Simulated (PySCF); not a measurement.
**CH5FSSi (SMILES F[SiH2]CS) at 5 levels**

We compute a comparison of 5 runs (PBE0/def2-SVP, PBE0/ma-def2-SVP, PBE0/def2-SVPD, PBE0/def2-TZVP, PBE0/ma-def2-TZVP) of CH5FSSi. The job is set up through a Python script.

The calculation is run with PySCF 2.14.0.

## 1. Starting point

CH5FSSi: 9 atoms, total charge 0, spin state singlet. SMILES: `F[SiH2]CS`. Geometry: relaxed at PBE0-D4/def2-TZVP. This is one conformer, not always the lowest.

Bond lengths: F1–Si2 1.604 Å, Si2–C3 1.863 Å, C3–S4 1.814 Å, Si2–H5 1.485 Å, Si2–H6 1.480 Å, C3–H7 1.094 Å, C3–H8 1.092 Å, S4–H9 1.343 Å. Some angles: F1–Si2–C3 108.0°, Si2–C3–S4 111.0°, F1–Si2–H5 107.1°, F1–Si2–H6 108.2°, C3–Si2–H5 111.5°, C3–Si2–H6 110.7°, Si2–C3–H7 108.7°, Si2–C3–H8 112.7°, S4–C3–H7 105.7°, S4–C3–H8 111.1°.

## 2. The charge distribution at PBE0/def2-SVP (run 1)

The input, calc.py:

```python
import numpy
from pyscf import gto, scf, dft, lo

mol = gto.M(
    atom='''
F     -1.203900     1.022400    -1.148300
Si     0.301800     0.797000    -0.644100
C      0.354600    -0.800100     0.313200
S     -0.845400    -0.782700     1.674000
H      1.162300     0.735300    -1.853000
H      0.674300     1.938000     0.222400
H      1.336700    -0.892800     0.786300
H      0.215400    -1.677900    -0.321900
H     -1.907300    -0.385700     0.954300
''',
    basis='def2-svp',
    verbose=4,
    max_memory=1860,
)

mf = dft.RKS(mol, xc='pbe0')
mf.grids.level = 4
mf.conv_tol = 1e-10
mf.kernel()
if not mf.converged:
    mf = mf.newton().run(mf.mo_coeff, mf.mo_occ)

energy = mf.e_tot
print('Final energy', energy)
mf.analyze()
quad = mf.quad_moment()
occ = mf.mo_coeff[:, mf.mo_occ > 0]
iaos = lo.vec_lowdin(lo.iao.iao(mol, occ), mf.get_ovlp())
c = iaos.T @ mf.get_ovlp() @ occ
pop_iao, q_iao = scf.hf.mulliken_pop(lo.iao.reference_mol(mol), (c * mf.mo_occ[mf.mo_occ > 0]) @ c.T, numpy.eye(c.shape[0]), verbose=0)
print('IAO charges', numpy.round(q_iao, 4))
```

On the command line:

```sh
$ OMP_NUM_THREADS=1 python calc.py
```

Output:

```text
PySCF version 2.14.0

[... 77 lines left out ...]
Final energy -827.9606276618199
[... 14 lines left out ...]
MO #6   energy= -5.9510173363529   occ= 2
[... 11 lines left out ...]
MO #18  energy= -0.468331021830213 occ= 2
[... 11 lines left out ...]
MO #30  energy= 0.101132380215353  occ= 0
[... 11 lines left out ...]
MO #42  energy= 0.511044981407438  occ= 0
[... 11 lines left out ...]
MO #54  energy= 0.813402382339997  occ= 0
[... 11 lines left out ...]
MO #66  energy= 1.54837017228513   occ= 0
[... 11 lines left out ...]
MO #78  energy= 2.18493701592759   occ= 0
[... 112 lines left out ...]
Dipole moment(X, Y, Z, Debye):  1.31732, -0.47056, -0.61411
[... 2 lines left out ...]
IAO charges [-0.5255  1.0836 -0.6562 -0.0393 -0.1494 -0.1413  0.1752  0.162   0.091 ]
```

Run time: 27 s. Hardware: 1 thread of Intel Xeon at 2.50GHz (Skylake/Cascade Lake), shared host; peak memory 0.45 GiB.

Atomic charges (e):

```tsv
atom	Mulliken	IAO
F1	-0.348	-0.525
Si2	+0.718	+1.084
C3	-0.405	-0.656
S4	-0.103	-0.039
H5	-0.100	-0.149
H6	-0.085	-0.141
H7	+0.117	+0.175
H8	+0.115	+0.162
H9	+0.092	+0.091
```

## 3. Energy and one-electron properties at PBE0/ma-def2-SVP (run 2)

The input, run.py:

```python
# F[SiH2]CS
import numpy
from pyscf import gto, scf, dft, lo

mol = gto.M(
    atom='''
F       -1.203900       1.022400      -1.148300
Si       0.301800       0.797000      -0.644100
C        0.354600      -0.800100       0.313200
S       -0.845400      -0.782700       1.674000
H        1.162300       0.735300      -1.853000
H        0.674300       1.938000       0.222400
H        1.336700      -0.892800       0.786300
H        0.215400      -1.677900      -0.321900
H       -1.907300      -0.385700       0.954300
''',
    verbose=3,
    max_memory=1860,
    basis='ma-def2-svp',
)

mf = dft.RKS(mol)
mf.xc = 'pbe0'
mf.grids.level = 4
mf.conv_tol = 1e-10
mf.kernel()
if not mf.converged:
    mf = mf.newton().run(mf.mo_coeff, mf.mo_occ)

etot = mf.e_tot
print('E = %.10f Eh' % etot)
mf.analyze()
quad = mf.quad_moment()
occ = mf.mo_coeff[:, mf.mo_occ > 0]
iaos = lo.vec_lowdin(lo.iao.iao(mol, occ), mf.get_ovlp())
c = iaos.T @ mf.get_ovlp() @ occ
pop_iao, q_iao = scf.hf.mulliken_pop(lo.iao.reference_mol(mol), (c * mf.mo_occ[mf.mo_occ > 0]) @ c.T, numpy.eye(c.shape[0]), verbose=0)
print('IAO charges', numpy.round(q_iao, 4))
```

On the command line:

```sh
$ OMP_NUM_THREADS=1 python run.py
```

Output:

```text
converged SCF energy = -827.96028230603
[... 4 lines left out ...]
MO #3   energy= -24.7768232014708  occ= 2
[... 10 lines left out ...]
MO #14  energy= -0.819747571783226 occ= 2
[... 10 lines left out ...]
MO #25  energy= -0.259494261423748 occ= 2
[... 10 lines left out ...]
MO #36  energy= 0.100623086271693  occ= 0
[... 10 lines left out ...]
MO #47  energy= 0.31324745726377   occ= 0
[... 10 lines left out ...]
MO #58  energy= 0.577972001735323  occ= 0
[... 10 lines left out ...]
MO #69  energy= 0.879996092687311  occ= 0
[... 10 lines left out ...]
MO #80  energy= 1.77549847192581   occ= 0
[... 20 lines left out ...]
Dipole moment(X, Y, Z, Debye):  1.57777, -0.40836, -0.71317
[... 2 lines left out ...]
IAO charges [-0.5363  1.0881 -0.648  -0.043  -0.1461 -0.1383  0.173   0.1613  0.0895]
```

It took 29 s on 1 thread of Intel Xeon at 2.50GHz (Skylake/Cascade Lake), shared host; peak memory 0.45 GiB.

Atomic charges (e):

```tsv
atom	Mulliken	IAO
F1	-0.248	-0.536
Si2	+0.450	+1.088
C3	-0.902	-0.648
S4	-0.137	-0.043
H5	+0.007	-0.146
H6	+0.029	-0.138
H7	+0.281	+0.173
H8	+0.294	+0.161
H9	+0.225	+0.089
```

Runs 3 to 4 aren't shown in full; the table further down has their settings and results.

## 4. The charge distribution at PBE0/ma-def2-TZVP (run 5)

The input, calc.py:

```python
import numpy
from pyscf import gto, scf, dft, lo

system = gto.Mole()
system.atom = '''
F     -1.203900     1.022400    -1.148300
Si     0.301800     0.797000    -0.644100
C      0.354600    -0.800100     0.313200
S     -0.845400    -0.782700     1.674000
H      1.162300     0.735300    -1.853000
H      0.674300     1.938000     0.222400
H      1.336700    -0.892800     0.786300
H      0.215400    -1.677900    -0.321900
H     -1.907300    -0.385700     0.954300
'''
system.basis = 'ma-def2-tzvp'
system.max_memory = 1860
system.verbose = 3
system.charge = 0
system.build()

mf = dft.RKS(system, xc='pbe0')
mf.conv_tol = 1e-10
mf.grids.level = 4
mf.kernel()
if not mf.converged:
    mf = mf.newton().run(mf.mo_coeff, mf.mo_occ)

e_tot = mf.e_tot
print(f'total energy: {e_tot:.8f} hartree')
dip = mf.dip_moment()
pop, q = mf.mulliken_pop()
quad = mf.quad_moment()
occ = mf.mo_coeff[:, mf.mo_occ > 0]
iaos = lo.vec_lowdin(lo.iao.iao(system, occ), mf.get_ovlp())
c = iaos.T @ mf.get_ovlp() @ occ
pop_iao, q_iao = scf.hf.mulliken_pop(lo.iao.reference_mol(system), (c * mf.mo_occ[mf.mo_occ > 0]) @ c.T, numpy.eye(c.shape[0]), verbose=0)
print('IAO charges', numpy.round(q_iao, 4))
```

On the command line:

```sh
$ OMP_NUM_THREADS=1 python calc.py
```

Output:

```text
converged SCF energy = -828.379107832953
total energy: -828.37910783 hartree
Dipole moment(X, Y, Z, Debye):  1.46900, -0.49649, -0.59478
[... 195 lines left out ...]
IAO charges [-0.5458  1.1193 -0.6816 -0.0453 -0.1518 -0.1442  0.1824  0.171   0.096 ]
```

Wall time 86 s (1 thread of Intel Xeon at 2.50GHz (Skylake/Cascade Lake), shared host); peak memory 1.7 GiB.

Atomic charges (e):

```tsv
atom	Mulliken	IAO
F1	-0.266	-0.546
Si2	+0.305	+1.119
C3	-0.271	-0.682
S4	-0.223	-0.045
H5	-0.018	-0.152
H6	-0.006	-0.144
H7	+0.148	+0.182
H8	+0.161	+0.171
H9	+0.170	+0.096
```

## 5. The series

```tsv
run	level	energy (Eh)	dipole moment (D)	HOMO energy (eV)	LUMO energy (eV)	wall time
1	PBE0/def2-SVP	-827.960628	1.53	-6.83	0.55	27 s
2	PBE0/ma-def2-SVP	-827.960282	1.78	-7.06	-0.23	29 s
3	PBE0/def2-SVPD	-827.980697	1.74	-7.03	-0.10	47 s
4	PBE0/def2-TZVP	-828.377904	1.61	-6.96	0.03	70 s
5	PBE0/ma-def2-TZVP	-828.379108	1.66	-7.00	-0.31	86 s
```

Convergence of the HOMO energy of singlet CH5FSSi with the basis set, against the last point:

```tsv
basis set	from the last (eV)	wall time
def2-SVP	+0.1763	27 s
ma-def2-SVP	-0.0569	29 s
def2-SVPD	-0.0286	47 s
def2-TZVP	+0.0418	70 s
ma-def2-TZVP	+0.0000	86 s
```

Convergence of the total energy of singlet CH5FSSi with the basis set, against the last point:

```tsv
basis set	from the last (mEh)	wall time
def2-SVP	+418.480	27 s
ma-def2-SVP	+418.826	29 s
def2-SVPD	+398.411	47 s
def2-TZVP	+1.204	70 s
ma-def2-TZVP	+0.000	86 s
```

## 6. Summary of results

```
            quantity          value
 run 5: total energy  -828.37911 Eh
run 5: dipole moment         1.66 D
  run 5: HOMO energy       -7.00 eV
  run 5: LUMO energy       -0.31 eV
run 5: HOMO–LUMO gap        6.69 eV
```

For the HOMO energy of singlet CH5FSSi to stay within 0.1 eV of the last point, ma-def2-SVP is the first point of the series from which all later ones do (29 s against 86 s). The dipole moment (its size) runs from 1.53 D (PBE0/def2-SVP) to 1.78 D (PBE0/ma-def2-SVP). The HOMO–LUMO gap runs from 6.69 eV (PBE0/ma-def2-TZVP) to 7.38 eV (PBE0/def2-SVP). All runs together took 4.3 min, the longest 86 s.
